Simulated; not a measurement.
# Fe: element swaps in one structure

Method: DFT PBEsol, scalar-relativistic, plane waves, PAW.

### Step 1. The starting structure

It takes space group Im-3m (No. 229, cubic). Conventional cell: a = 2.786 Å, b = 2.786 Å, c = 2.786 Å, α = 90.00°, β = 90.00°, γ = 90.00°. Around Fe (site symmetry m-3m) lie 8 Fe at 2.41 Å.

As a file:

```cif
data_structure
_symmetry_space_group_name_H-M 'Im-3m'
_symmetry_Int_Tables_number 229
_cell_length_a 2.7858
_cell_length_b 2.7858
_cell_length_c 2.7858
_cell_angle_alpha 90.000
_cell_angle_beta 90.000
_cell_angle_gamma 90.000
_cell_volume 21.62
loop_
_atom_site_label
_atom_site_type_symbol
_atom_site_symmetry_multiplicity
_atom_site_Wyckoff_symbol
_atom_site_fract_x
_atom_site_fract_y
_atom_site_fract_z
_atom_site_occupancy
Fe1 Fe 2 a 0.00000 0.00000 0.00000 1
```

It goes back to a database entry, which need not be the stable form.

This cell was relaxed beforehand with the same method: volume 10.81 Å³/atom, gap on the mesh none (metal), site moments up to 2.1 μB.

### Step 2. The substitution Fe → Bi

Bi starts from the relaxed positions of Fe, with all lengths scaled by 1.081 from the atoms' radii.

### Step 3. A first look on a coarse mesh (Bi)

Input file input.yaml:

```yaml
crystal:
  lattice:
    - [-1.5053526707, 1.5053526707, 1.5053526707]
    - [1.5053526707, -1.5053526707, 1.5053526707]
    - [1.5053526707, 1.5053526707, -1.5053526707]
  atoms:
    - { symbol: Bi, position: [0.0, 0.0, 0.0] }
basis:
  ecutwfc: 420
kpoints:
  mp_grid: { grid: [8, 8, 8] }
hamiltonian:
  xc: pbesol
scf:
  occupations: { method: gaussian, width: 0.1 }
output:
  forces: true
  stress: true
  eigenvalues: true
```

The run is started by

```console
> dft run input.yaml --threads 1 --pin off --max-ram 1331MiB --backend cpu --events-out ev --progress --plain --runs-dir out
```

**Question.** How long does this run take on 1 thread of an Arm CPU, shared host, and how much memory does it need?

About 1.1 s, with a peak of 0.31 GiB.
